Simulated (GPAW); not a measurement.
WAu in GPAW: convergence with plane-wave cutoff (eV)

The system is WAu.

```
CELL_PARAMETERS angstrom
0.00000 2.74798 2.74798
2.74798 0.00000 2.74798
2.74798 2.74798 0.00000
ATOMIC_POSITIONS crystal
W 0.00000 0.00000 0.00000
Au 0.75000 0.75000 0.75000
```

The cell was built by a generator and needn't be a form met in nature.

| Quantity | Value |
| --- | --- |
| Program | GPAW 26.7.0 |
| Task | convergence study |
| Functional | RPBE |
| Potentials or basis | the program's PAW data sets (release 1.2.1) made for this functional |
| Cutoff | 200 eV |
| Basis | pw |
| k mesh | 8 × 8 × 8 |
| Occupations | fermi-dirac, width 0.05 eV |
| Spin | no spin polarisation |

These are the settings of the first run; the series varies plane-wave cutoff (eV), with any setting tied to it.

Hardware: 1 thread of Arm Neoverse V2 (shared host).

| plane-wave cutoff (eV) | energy less the tightest run, at zero smearing (meV/atom) | pressure (GPa) | SCF cycles | CPU time (s) | peak memory (GiB) |
| --- | --- | --- | --- | --- | --- |
| 200 | 359.85 | 34.17 | 11 | 6.1 | 0.14 |
| 250 | 202.29 | 33.55 | 11 | 6.9 | 0.14 |
| 300 | 83.86 | 35.29 | 11 | 7.4 | 0.14 |
| 350 | 44.50 | 36.87 | 11 | 12 | 0.15 |
| 400 | 31.26 | 37.07 | 11 | 12 | 0.15 |
| 500 | 13.15 | 37.27 | 11 | 17 | 0.16 |
| 600 | 10.21 | 37.48 | 11 | 21 | 0.19 |
| 800 | 2.37 | 37.36 | 11 | 31 | 0.21 |
| 1000 | 0.00 | 37.48 | 11 | 42 | 0.24 |

Not settled before the last step: the energy (to 1 meV/atom), the pressure (to 0.1 GPa). The tightest run that finished is the yardstick and may itself not be fully converged.

Caveat, for the tightest run too: with this Au data set, volumes or pressures lay over 1.5 % or 2 GPa off other programs in two to four cells of ten; the pressure on the cell as given is tens of GPa. Spin-orbit coupling is left out, which matters for the levels of Au, W.
